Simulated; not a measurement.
# Hf3V: one candidate structure

Where does Hf3V go from the start given, BiF3 (D0_3) type (Fm-3m, No. 225)?

Method: DFT PBE, scalar-relativistic, plane waves, PAW.

### 1 Starting point

The structure is cubic, space group Fm-3m (No. 225). The conventional cell has a = 6.891 Å, b = 6.891 Å, c = 6.891 Å, α = 90.00°, β = 90.00°, γ = 90.00°. Around Hf (site symmetry m-3m) lie 8 Hf at 2.98 Å. Around Hf (site symmetry -43m) lie 4 Hf at 2.98 Å and 4 V at 2.98 Å. V (site symmetry m-3m) is surrounded by 8 Hf at 2.98 Å.

Structure file:

```cif
data_structure
_symmetry_space_group_name_H-M 'P 1'
_symmetry_Int_Tables_number 1
_cell_length_a 4.8723
_cell_length_b 4.8723
_cell_length_c 4.8723
_cell_angle_alpha 60.000
_cell_angle_beta 60.000
_cell_angle_gamma 60.000
_cell_volume 81.79
loop_
_atom_site_label
_atom_site_type_symbol
_atom_site_fract_x
_atom_site_fract_y
_atom_site_fract_z
_atom_site_occupancy
Hf1 Hf 0.50000 0.50000 0.50000 1
Hf2 Hf 0.25000 0.25000 0.25000 1
Hf3 Hf 0.75000 0.75000 0.75000 1
V1 V 0.00000 0.00000 0.00000 1
```

### 2 Quick check of gap, pressure and forces

The input, input.yaml:

```yaml
crystal:
  lattice:
    - [0.0, 3.4452646797, 3.4452646797]
    - [3.4452646797, 0.0, 3.4452646797]
    - [3.4452646797, 3.4452646797, 0.0]
  atoms:
    - { symbol: Hf, position: [0.5, 0.5, 0.5] }
    - { symbol: Hf, position: [0.25, 0.25, 0.25] }
    - { symbol: Hf, position: [0.75, 0.75, 0.75] }
    - { symbol: V, position: [0.0, 0.0, 0.0], spin: 2.0 }
basis:
  ecutwfc: 420
kpoints:
  mp_grid: { grid: [4, 4, 4] }
hamiltonian:
  xc: pbe
scf:
  occupations: { method: gaussian, width: 0.1 }
  lower_state_search: "off"
output:
  forces: true
  stress: true
  eigenvalues: true
  populations: true
magnetization:
  spin_polarized: true
```

Run with:

```
> dft run input.yaml --threads 1 --pin off --max-ram 2560MiB --backend cpu --events-out ev --progress --plain --runs-dir out
```

Output, shortened:

```text
Warning: RAYON_NUM_THREADS=1 ignored (pool sized by the plan → 1); use --threads N
[...]
Pseudopotentials: kind: paw
Pseudopotential: Hf, paw, valence charge 26, recommended cutoff 420 eV (normal), Hf.paw
Pseudopotential: V, paw, valence charge 13, recommended cutoff 420 eV (normal), V.paw
Functional definition: PBE
[...]
Crystal: 4 atoms, lattice volume = 81.790 Å³
Basis set: ecut = 420 eV, 1639 PW (Γ), exchange–correlation on 72×72×72 points (8 copies of the dense FFT grid, shifted against one another)
Bands: 56, of which v1, the nominal top of the filled ones, is band 46 counted from 1 (45 counted from 0)
Symmetry: 48 space group operations
Space group: Fm-3m (ITA 225), of the structure as read, at distance tolerance 4.3e-5 Å
Magnetic group: BNS 225.116 (UNI 1618), of the structure as read, at distance tolerance 4.3e-5 Å
k-points: 8 of 64
[...]
Starting moments: Σ|m| = 2 μB on 1 of 4 sites
[...]
SCF iter   1: F=—  HF=-50075.963899 eV  |F-HF|=—  |Δ(HF+E_count)|=         —  Δρ=3.03e-2 (↑2.69e-2 ↓3.03e-2)  dr2=3.25e0  dr2_m=2.82e-1  M=1.765 μB ∫|m|=2.242 μB  β_m=0.30  ethr=3.10e-3  ⟨swp⟩=4.6  Hψ=2541  notcnv=0  defer=1
[...]
spin=Collinear: Kerker preconditioning applied to the charge; magnetization (m = ρ↑ − ρ↓) channel mixes plain (no charge-response kernel on spin).
[...]
spin-set hold released at iteration 8 (site moments contracting): the magnetisation degrees of freedom join the quasi-Newton model from the next iteration; the mixer history was flushed
[...]
SCF iter  18: F=-50075.599355 eV  HF=-50075.599355 eV  |F-HF|=6.26e-9  |Δ(HF+E_count)|=   2.09e-7  Δρ=3.21e-6 (↑1.62e-6 ↓3.21e-6)  dr2=1.51e-8  dr2_m=2.96e-9  M=1.564 μB ∫|m|=3.553 μB  ethr=1.06e-10  ⟨swp⟩=5.8  Hψ=3893  notcnv=0
[...]
SCF converged after 18 iterations
Magnetization: 1.5636 μB (46.2818 up, 44.7182 down)
Absolute magnetization: 3.5672 μB (∫|ρ↑−ρ↓|, with the PAW one-centre terms)
Spin contamination: 0.8996 ħ² per cell (⟨S²⟩ above its minimum at these occupations)
Per-site moments (μB) at R_I (Å): [(-0.46226257839909013, 1.2307707783448512), (-0.07555658097849868, 1.2307707783448512), (-0.07555658097849802, 1.2307707783448507), (2.006590089242322, 1.2307707783448507)]
Free energy (F): -50075.599355 eV
[...]
E sigma→0 (E₀):  -50075.585139 eV
Entropy (-TS):   -0.028431 eV (-7.108 meV/atom)
Fermi energy:    18.787226 eV
[...]
--- Forces (eV/Å), atoms counted from 1 ---
  atom   1  Hf     0.00000000    -0.00000000     0.00000000
  atom   2  Hf    -0.00000000     0.00000000    -0.00000000
  atom   3  Hf     0.00000000     0.00000000     0.00000000
  atom   4  V     -0.00000000     0.00000000     0.00000000
[...]
--- Stress (GPa, compression-positive) ---
       -0.201945       0.000000      -0.000000
       -0.000000      -0.201945       0.000000
        0.000000       0.000000      -0.201945
  P = ⅓ Tr σ = -0.2019 GPa (-2.019 kbar)
--- Band table (eV; the first three rows and the last of 16) ---
[...]
--- Löwdin populations: 4 sites ---
  site symbol       q [e]    m [muB]
     0     Hf     26.1120    -0.6740
     1     Hf     26.0435    -0.0829
     2     Hf     26.0435    -0.0829
     3      V     12.4334     2.2633
  spilling = 0.004040 (of n_electrons = 91.000000)
```

It took 5 s on 1 thread of Intel Xeon 6975P-C (Granite Rapids), shared host; peak memory 0.46 GiB.

Per atom:

```
atom  moment in the atom's sphere (μB)  Löwdin electrons
 Hf1                             -0.46             26.11
 Hf2                             -0.08             26.04
 Hf3                             -0.08             26.04
  V4                              2.01             12.43
```

The Löwdin counts miss 0.37 of the 91 electrons, which the atomic orbitals do not span, so they are no charges.

Read-out: pressure -0.2 GPa, largest force 0.00 eV/Å, gap on this mesh none (metal). By this gap the next run takes a mesh of 12×12×12.

### 3 The relaxation

The input, input.yaml:

```yaml
crystal:
  lattice:
    - [0.0, 3.4452646797, 3.4452646797]
    - [3.4452646797, 0.0, 3.4452646797]
    - [3.4452646797, 3.4452646797, 0.0]
  atoms:
    - { symbol: Hf, position: [0.5, 0.5, 0.5], spin: -0.51 }
    - { symbol: Hf, position: [0.25, 0.25, 0.25] }
    - { symbol: Hf, position: [0.75, 0.75, 0.75] }
    - { symbol: V, position: [0.0, 0.0, 0.0], spin: 2.21 }
basis:
  ecutwfc: 420
kpoints:
  mp_grid: { grid: [12, 12, 12] }
hamiltonian:
  xc: pbe
scf:
  occupations: { method: gaussian, width: 0.1 }
output:
  forces: true
  stress: true
  eigenvalues: true
  populations: true
magnetization:
  spin_polarized: true
relax:
  adjacent_minimum: "off"
  f_tol: 0.01
  max_steps: 80
  cell: { stress_tol: 0.05 }
```

Run with:

```
> dft run input.yaml --threads 1 --pin off --max-ram 2560MiB --backend cpu --events-out ev --progress --plain --runs-dir out
```

Output:

```text
Warning: RAYON_NUM_THREADS=1 ignored (pool sized by the plan → 1); use --threads N
Engine: dft, x86_64-unknown-linux-gnu
[... 4 set-up lines as earlier in the session ...]
  parameter kappa = 0.804
  parameter beta = 0.06672455060314922
  exchange = pbe_x(kappa = kappa, mu = beta*pi^2/3)
  correlation = pbe_c(beta = beta)
Crystal: 4 atoms, lattice volume = 81.790 Å³
Basis set: ecut = 420 eV, 1639 PW (Γ), exchange–correlation on 72×72×72 points (8 copies of the dense FFT grid, shifted against one another)
Bands: 57, of which v1, the nominal top of the filled ones, is band 46 counted from 1 (45 counted from 0)
[... 2 set-up lines as earlier in the session ...]
Magnetic group: BNS 225.116 (UNI 1618), of the structure as read, at distance tolerance 4.3e-5 Å
k-points: 72 of 1728
Non-local potential: Hf, projectors of the file, l = 0: 3, l = 1: 2, l = 2: 2, l = 3: 3
Non-local potential: V, projectors of the file, l = 0: 3, l = 1: 2, l = 2: 3, l = 3: 1
PAW form: soft (Blöchl's): semilocal exchange-correlation on the pseudo side does not see the compensation charge
PAW one-centre angular grid: Hf, 590 points (default); XC on 64 Gauss nodes
PAW one-centre angular grid: V, 590 points (default); XC on 64 Gauss nodes
Initial density: superposition of atomic densities (chi_scale 0.1, normalization cell)
Starting moments: Σ|m| = 2.72 μB on 2 of 4 sites
Initial wavefunctions: pseudopotential atomic-orbital guess
Functional: x = pbe(κ = 0.804, μ = 0.2195149727645171), c = pbe(β = 0.06672455060314922)
iter 1 solved again at ethr=1.66e-3 eV; its pass at ethr=3.10e-3 eV (dr2=1.51e0 eV) is discarded
SCF iter   1: F=—  HF=-50076.039023 eV  |F-HF|=—  |Δ(HF+E_count)|=         —  Δρ=3.01e-2 (↑3.01e-2 ↓1.61e-2)  dr2=1.51e0  dr2_m=1.54e-1  M=1.594 μB ∫|m|=2.783 μB  β_m=0.30  ethr=1.66e-3  ⟨swp⟩=1.0  Hψ=32974  notcnv=0
Mixer restart at iter 1: flushing history
preconditioner: auto → Kerker (q_TF=auto, 2.777 Å⁻¹)  [metal: Δε(μ)=0.007 eV  Ē_g=15.812 eV  σ=0.100 eV  W_gap=0.04  n_scr=26 (ndim 8)  ℏωp=36.0 eV  f_vac=0.000  D(μ)=5.63/eV (n_scr^D=58)]
spin=Collinear: Kerker preconditioning applied to the charge; magnetization (m = ρ↑ − ρ↓) channel mixes plain (no charge-response kernel on spin).
SCF iter   2: F=—  HF=-50075.707283 eV  |F-HF|=—  |Δ(HF+E_count)|=   3.32e-1  Δρ=1.93e-2 (↑1.93e-2 ↓1.29e-2)  dr2=8.53e-1  dr2_m=6.53e-2  M=1.575 μB ∫|m|=2.865 μB  β_m=0.56  ethr=1.66e-3  ⟨swp⟩=2.0  Hψ=9858  notcnv=0
SCF iter   3: F=—  HF=-50075.637504 eV  |F-HF|=—  |Δ(HF+E_count)|=   6.98e-2  Δρ=7.23e-3 (↑7.23e-3 ↓6.62e-3)  dr2=2.92e-1  dr2_m=5.02e-3  M=1.509 μB ∫|m|=3.030 μB  β_m=0.70  ethr=9.38e-4  ⟨swp⟩=2.1  Hψ=10927  notcnv=0
SCF iter   4: F=—  HF=-50075.619424 eV  |F-HF|=—  |Δ(HF+E_count)|=         —  Δρ=3.94e-3 (↑3.94e-3 ↓3.43e-3)  dr2=2.28e-2  dr2_m=1.74e-3  M=1.395 μB ∫|m|=3.183 μB  β_m=0.70  ethr=3.21e-4  ⟨swp⟩=2.2  Hψ=16540  notcnv=0  defer=171
Mixer restart at iter 4: flushing history
SCF iter   5: F=—  HF=-50075.632942 eV  |F-HF|=—  |Δ(HF+E_count)|=   1.35e-2  Δρ=1.66e-3 (↑1.14e-3 ↓1.66e-3)  dr2=4.17e-3  dr2_m=8.27e-4  M=1.374 μB ∫|m|=3.248 μB  β_m=0.59  ethr=2.51e-5  ⟨swp⟩=3.1  Hψ=19228  notcnv=0  defer=375
SCF iter   6: F=—  HF=-50075.625192 eV  |F-HF|=—  |Δ(HF+E_count)|=   7.75e-3  Δρ=1.70e-3 (↑1.04e-3 ↓1.70e-3)  dr2=4.54e-3  dr2_m=5.11e-4  M=1.363 μB ∫|m|=3.263 μB  β_m=0.80  ethr=4.59e-6  ⟨swp⟩=3.0  Hψ=17583  notcnv=0  defer=345
SCF iter   7: F=—  HF=-50075.629499 eV  |F-HF|=—  |Δ(HF+E_count)|=   4.31e-3  Δρ=8.17e-4 (↑3.58e-4 ↓8.17e-4)  dr2=1.32e-3  dr2_m=1.71e-4  M=1.330 μB ∫|m|=3.323 μB  β_m=0.90  ethr=4.59e-6  ⟨swp⟩=2.0  Hψ=15139  notcnv=0  defer=391
SCF iter   8: F=—  HF=-50075.629661 eV  |F-HF|=—  |Δ(HF+E_count)|=   1.61e-4  Δρ=9.95e-4 (↑9.95e-4 ↓2.20e-4)  dr2=8.49e-4  dr2_m=2.17e-4  M=1.307 μB ∫|m|=3.370 μB  β_m=0.91  ethr=1.45e-6  ⟨swp⟩=2.0  Hψ=14860  notcnv=0  defer=404
SCF iter   9: F=—  HF=-50075.629766 eV  |F-HF|=—  |Δ(HF+E_count)|=   1.05e-4  Δρ=6.82e-4 (↑6.82e-4 ↓1.17e-4)  dr2=6.52e-4  dr2_m=9.04e-5  M=1.297 μB ∫|m|=3.380 μB  β_m=0.96  ethr=9.33e-7  ⟨swp⟩=1.9  Hψ=8735  notcnv=0  defer=399
SCF iter  10: F=—  HF=-50075.629785 eV  |F-HF|=—  |Δ(HF+E_count)|=   1.87e-5  Δρ=1.53e-4 (↑1.53e-4 ↓1.40e-4)  dr2=5.23e-6  dr2_m=1.47e-5  M=1.281 μB ∫|m|=3.395 μB  β_m=0.90  ethr=7.16e-7  ⟨swp⟩=2.0  Hψ=9423  notcnv=0  defer=398
SCF iter  11: F=—  HF=-50075.629801 eV  |F-HF|=—  |Δ(HF+E_count)|=   1.62e-5  Δρ=9.42e-5 (↑5.83e-5 ↓9.42e-5)  dr2=6.56e-6  dr2_m=3.52e-6  M=1.273 μB ∫|m|=3.405 μB  β_m=0.77  ethr=5.75e-9  ⟨swp⟩=3.3  Hψ=17784  notcnv=0  defer=399
SCF iter  12: F=—  HF=-50075.629806 eV  |F-HF|=—  |Δ(HF+E_count)|=   4.83e-6  Δρ=3.54e-5 (↑2.72e-5 ↓3.54e-5)  dr2=1.44e-6  dr2_m=6.03e-7  M=1.265 μB ∫|m|=3.417 μB  β_m=0.89  ethr=5.75e-9  ⟨swp⟩=2.0  Hψ=14747  notcnv=0  defer=399
SCF iter  13: F=—  HF=-50075.629806 eV  |F-HF|=—  |Δ(HF+E_count)|=   1.22e-7  Δρ=1.63e-5 (↑1.33e-5 ↓1.63e-5)  dr2=3.04e-7  dr2_m=1.31e-7  M=1.263 μB ∫|m|=3.419 μB  β_m=0.94  ethr=1.58e-9  ⟨swp⟩=2.5  Hψ=14538  notcnv=0  defer=400
SCF iter  14: F=—  HF=-50075.629806 eV  |F-HF|=—  |Δ(HF+E_count)|=   1.08e-7  Δρ=4.10e-6 (↑4.10e-6 ↓3.93e-6)  dr2=4.95e-8  dr2_m=4.37e-9  M=1.262 μB ∫|m|=3.421 μB  β_m=0.97  ethr=3.34e-10  ⟨swp⟩=2.0  Hψ=14469  notcnv=0  defer=402
SCF iter  15: F=-50075.629806 eV  HF=-50075.629806 eV  |F-HF|=1.05e-8  |Δ(HF+E_count)|=   2.43e-8  Δρ=2.05e-6 (↑2.05e-6 ↓1.71e-6)  dr2=1.06e-8  dr2_m=7.51e-10  M=1.262 μB ∫|m|=3.421 μB  ethr=5.43e-11  ⟨swp⟩=7.3  Hψ=35303  notcnv=0
SCF 1 converged in 15 iterations: F = -50075.629806 eV  dr2 = 1.06e-8
relax step   1: F+E_penalty+E_count = -50075.62980597 eV  Δ(F+E_penalty+E_count) = +0.000e0 eV  max|allowed force component| = 1.041e-17 eV/Å  Δτ_max = 0.0000 Å  P = -0.140 GPa  Ω = 81.790 Å³  (15 SCF iters, dr2 threshold 1.00e-7 eV, accepted)
[... 21 lines left out ...]
relax step   2: F+E_penalty+E_count = -50075.62984781 eV  Δ(F+E_penalty+E_count) = -4.184e-5 eV  max|allowed force component| = 6.708e-17 eV/Å  Δτ_max = 0.0000 Å  P = +0.176 GPa  Ω = 81.520 Å³  energy of the carried Pulay correction = +7.132e-5 eV  (13 SCF iters, dr2 threshold 4.92e-8 eV, rejected (line search))
[... 20 lines left out ...]
relax step   3: F+E_penalty+E_count = -50075.62989009 eV  Δ(F+E_penalty+E_count) = -8.412e-5 eV  max|allowed force component| = 3.932e-17 eV/Å  Δτ_max = 0.0000 Å  P = -0.000 GPa  Ω = 81.670 Å³  energy of the carried Pulay correction = +3.165e-5 eV  (15 SCF iters, accepted)
[... 12 lines left out ...]
relax step   4: F+E_penalty+E_count = -50075.62984955 eV  Δ(F+E_penalty+E_count) = +4.054e-5 eV  max|allowed force component| = 3.932e-17 eV/Å  Δτ_max = 0.0000 Å  P = -0.000 GPa  Ω = 81.670 Å³  stress off target by 3.05e-4 GPa  SCF on the basis re-selected at this cell (its energy is not comparable with the rows above)  (7 SCF iters)
basis re-selected at this cell: Δ(F+E_penalty+E_count) = +4.054e-5 eV, ΔP = +0.000 GPa vs the last step (what re-selecting the basis moved, of the pressure what is left beyond the Pulay correction that the steps carried, after the strain that the cell walked since its last selection, with what the two solves' SCF thresholds leave and, on support functions, any second-order correction that the steps lacked; it is no measure of the basis error at this ecutwfc). This SCF's stress stands 3.05e-4 GPa from its target on what of the cell is left free (relax.cell.stress_tol is 5.00e-2 GPa) and its largest allowed force component is 3.93e-17 eV/Å (relax.f_tol is 1.00e-2 eV/Å): within both
SCF converged after 7 iterations
Magnetization: 1.2696 μB (46.1348 up, 44.8652 down)
Absolute magnetization: 3.4180 μB (∫|ρ↑−ρ↓|, with the PAW one-centre terms)
Spin contamination: 0.8685 ħ² per cell (⟨S²⟩ above its minimum at these occupations)
Per-site moments (μB) at R_I (Å): [(-0.4864525864650772, 1.2301699123290797), (-0.07722849906397909, 1.2301699123290797), (-0.07722849906397836, 1.2301699123290797), (1.8837054053800442, 1.2301699123290797)]
Free energy (F): -50075.629850 eV
Harris-Foulkes:  -50075.629850 eV  (|F-HF|=7.28e-12)
Internal energy: -50075.600720 eV  (E = F + TS)
E sigma→0 (E₀):  -50075.615285 eV
Entropy (-TS):   -0.029130 eV (-7.282 meV/atom)
Fermi energy:    18.820921 eV
--- Per-component energies (eV) ---
  E_band       = -63.018316
  E_kinetic    = 1609.855832
  E_local      = -16480.903538  (includes V_loc(G=0)·N_el)
  E_nonlocal   = -3777.146688
  E_hartree    = 7741.648052
  E_xc         = -1030.852137
  E_vxc        = -964.012129  (∫ρ·V_xc dr)
  E_paw        = -21897.359961  (= ΣΔE_a)
  E_vpaw       = 4065.891798  (= ΣTr[D̂ρ^β])
  E_aug_tail   = 0.000271  (compensation charges beyond the density's cutoff)
  E_ewald      = -16240.842551
  E_smearing   = -0.029130  (= −TS)
  E_closure    = 0.000000  (closes the sum)
  Σ components = -50075.629850   (vs F -50075.629850, Δ=0.00e0)
--- Forces (eV/Å), atoms counted from 1 ---
  atom   1  Hf     0.00000000     0.00000000     0.00000000
  atom   2  Hf    -0.00000000     0.00000000     0.00000000
  atom   3  Hf     0.00000000    -0.00000000    -0.00000000
  atom   4  V     -0.00000000     0.00000000     0.00000000
  max |Σ_I F_I| component: 1.04e-17 eV/Å
--- Stress (GPa, compression-positive) ---
       -0.000305       0.000000       0.000000
        0.000000      -0.000305       0.000000
        0.000000       0.000000      -0.000305
  P = ⅓ Tr σ = -0.0003 GPa (-0.003 kbar)
--- Band table (eV; the first three rows and the last of 144) ---
  k-point 0 ↑: bands = ["-45.8354", "-42.6790", "-42.6452", "-42.4074", "-19.6711", "-19.6711", "-19.6711", "-11.4510", "-11.4510", "-11.4510", "-11.4185", "-11.4185", "-11.4185", "-10.9049", "-10.9049", "-10.9049", "7.3375", "7.3381", "7.3393", "7.3393", "7.3393", "7.3490", "7.3490", "7.3490", "7.3576", "7.3576", "7.3576", "7.3620", "7.3620", "7.3620", "7.5197", "7.5197", "7.5197", "7.5297", "7.5297", "7.5297", "7.5354", "11.8219", "16.1261", "16.1261", "17.7345", "17.7345", "17.7345", "17.8231", "17.8231", "17.8231", "19.8663", "19.8663", "19.8663", "20.5686", "20.5686", "23.9402", "23.9402", "24.0941", "24.0941", "24.0941", "24.5731"]
[... 3 lines left out ...]
--- Relaxed structure (3 steps of the walk, 2 accepted, 1 SCFs on fresh bases) ---
  F+E_penalty+E_count = -50075.62984955 eV   max|allowed force component| = 3.932e-17 eV/Å   (the final SCF, on the basis selected at the relaxed cell)
  cell:  # Å, volume = 81.6698 Å³
    - [1.0190744065791177e-34, 3.4435826910650786, 3.4435826910650786]
    - [3.4435826910650786, -3.8215290246716928e-34, 3.4435826910650786]
    - [3.4435826910650786, 3.4435826910650786, -2.547686016447794e-35]
  atoms:
    - { symbol: Hf, position: [0.49999999999999994, 0.49999999999999994, 0.49999999999999994] }
    - { symbol: Hf, position: [0.24999999999999997, 0.24999999999999997, 0.24999999999999997] }
    - { symbol: Hf, position: [0.75, 0.75, 0.75] }
    - { symbol: V, position: [-1.4939629924887834e-35, 1.7068663665706197e-35, 1.433913322875958e-35] }
--- Löwdin populations: 4 sites ---
  site symbol       q [e]    m [muB]
     0     Hf     26.1269    -0.7375
     1     Hf     26.0228    -0.0875
     2     Hf     26.0228    -0.0875
     3      V     12.4633     2.1076
  spilling = 0.004002 (of n_electrons = 91.000000)
```

Wall time 2 min (1 thread of Intel Xeon 6975P-C (Granite Rapids), shared host); peak memory 0.81 GiB.

Step by step:

```csv
step,E - E(step 1) (eV/cell),largest force component (eV/Å),pressure (GPa),volume (Å³)
1,0.0000,0.0000,-0.14,81.79
2,0.0000,0.0000,0.18,81.52
3,-0.0001,0.0000,0.00,81.67
4,0.0000,0.0000,0.00,81.67
```

Step 1 is the start. Step 4 repeats the geometry before it on a plane-wave basis chosen anew for that cell, so its energy need not be comparable with the rows above. Step 2 was tried and not accepted.

Lengths and angles in the start's conventional setting:

|  | before | after | change |
| --- | --- | --- | --- |
| a (Å) | 6.891 | 6.887 | 0.0 % |
| b (Å) | 6.891 | 6.887 | 0.0 % |
| c (Å) | 6.891 | 6.887 | 0.0 % |
| volume (Å³/atom) | 20.45 | 20.42 | -0.1 % |
| shortest distance (Å) | 2.984 | 2.982 | 0.0 % |
| space group (0.01 Å) | Fm-3m | Fm-3m | same |

The run keeps the 48 symmetry operations of the start, so it could not have lowered the symmetry.

Site by site:

```
atom  moment in the atom's sphere (μB)  Löwdin electrons
 Hf1                             -0.49             26.13
 Hf2                             -0.08             26.02
 Hf3                             -0.08             26.02
  V4                              1.88             12.46
```

The Löwdin counts miss 0.36 of the 91 electrons, which the atomic orbitals do not span, so they are no charges.

### 4 Changing settings: starting moments, occupations.method tetrahedron, mixing.algorithm anderson, mixing.beta 0.5, mixing.ndim 2, width left out

The input, input.yaml:

```yaml
crystal:
  lattice:
    - [0.0, 3.4435826911, 3.4435826911]
    - [3.4435826911, 0.0, 3.4435826911]
    - [3.4435826911, 3.4435826911, 0.0]
  atoms:
    - { symbol: Hf, position: [0.5, 0.5, 0.5], spin: -0.51 }
    - { symbol: Hf, position: [0.25, 0.25, 0.25] }
    - { symbol: Hf, position: [0.75, 0.75, 0.75] }
    - { symbol: V, position: [0.0, 0.0, 0.0], spin: -2.21 }
basis:
  ecutwfc: 420
kpoints:
  mp_grid: { grid: [12, 12, 12] }
hamiltonian:
  xc: pbe
scf:
  occupations: { method: tetrahedron }
  mixing: { algorithm: anderson, beta: 0.5, ndim: 2 }
output:
  forces: true
  eigenvalues: true
  stress: true
magnetization:
  spin_polarized: true
```

Run with:

```
> dft run input.yaml --threads 1 --pin off --max-ram 2560MiB --backend cpu --events-out ev --progress --plain --runs-dir out
```

Output, shortened:

```text
Warning: output.forces, output.stress, relax.cell or npt_langevin: where a Kohn–Sham band that disperses or a degenerate level is filled in part under the method tetrahedron, the forces or the stress that this run publishes need not agree with its energy (scf.occupations.method in the [...]
Warning: RAYON_NUM_THREADS=1 ignored (pool sized by the plan → 1); use --threads N
[...]
[... 4 set-up lines as earlier in the session ...]
[...]
Crystal: 4 atoms, lattice volume = 81.670 Å³
Basis set: ecut = 420 eV, 1639 PW (Γ), exchange–correlation on 72×72×72 points (8 copies of the dense FFT grid, shifted against one another)
Bands: 57, of which v1, the nominal top of the filled ones, is band 46 counted from 1 (45 counted from 0)
[... 2 set-up lines as earlier in the session ...]
[...]
SCF converged after 22 iterations
Magnetization: -1.2698 μB (44.8651 up, 46.1349 down)
Absolute magnetization: 3.4864 μB (∫|ρ↑−ρ↓|, with the PAW one-centre terms)
Spin contamination: 0.8999 ħ² per cell (⟨S²⟩ above its minimum at these occupations)
Per-site moments (μB) at R_I (Å): [(0.5031074831202739, 1.2301699123415548), (0.07907105196294993, 1.2301699123415548), (0.07907105196294917, 1.2301699123415548), (-1.909591206542868, 1.2301699123415548)]
Free energy (F): -50075.616691 eV
[...]
E sigma→0 (E₀):  -50075.616691 eV
Entropy (-TS):   -0.000017 eV (-0.004 meV/atom)
Fermi energy:    18.828506 eV
[...]
--- Forces (eV/Å), atoms counted from 1 ---
  atom   1  Hf     0.00000000    -0.00000000     0.00000000
  atom   2  Hf     0.00000000    -0.00000000    -0.00000000
  atom   3  Hf     0.00000000    -0.00000000     0.00000000
  atom   4  V     -0.00000000    -0.00000000     0.00000000
[...]
--- Stress (GPa, compression-positive) ---
        0.123063      -0.000000       0.000000
       -0.000000       0.123063      -0.000000
        0.000000       0.000000       0.123063
  P = ⅓ Tr σ = 0.1231 GPa (1.231 kbar)
--- Band table (eV; the first three rows and the last of 144) ---
[...]
```

It took 39 s on 1 thread of Intel Xeon 6975P-C (Granite Rapids), shared host; peak memory 0.77 GiB.

```
    run     ending        energy change  pressure (GPa)  gap (eV)  abs. moment (μB)  force (eV/Å)  cycles   time
 step 3  converged                    0             0.0      0.00              3.42          0.00       -  2 min
variant  converged  -0.4 meV/atom (σ→0)             0.1      0.00              3.49          0.00      22   39 s
```

Changing the spin start, smearing and mixing moves the energy by -0.4 meV/atom (σ→0 values), and the absolute moment goes from 3.42 to 3.49 μB.

[end of part 1 of 2]
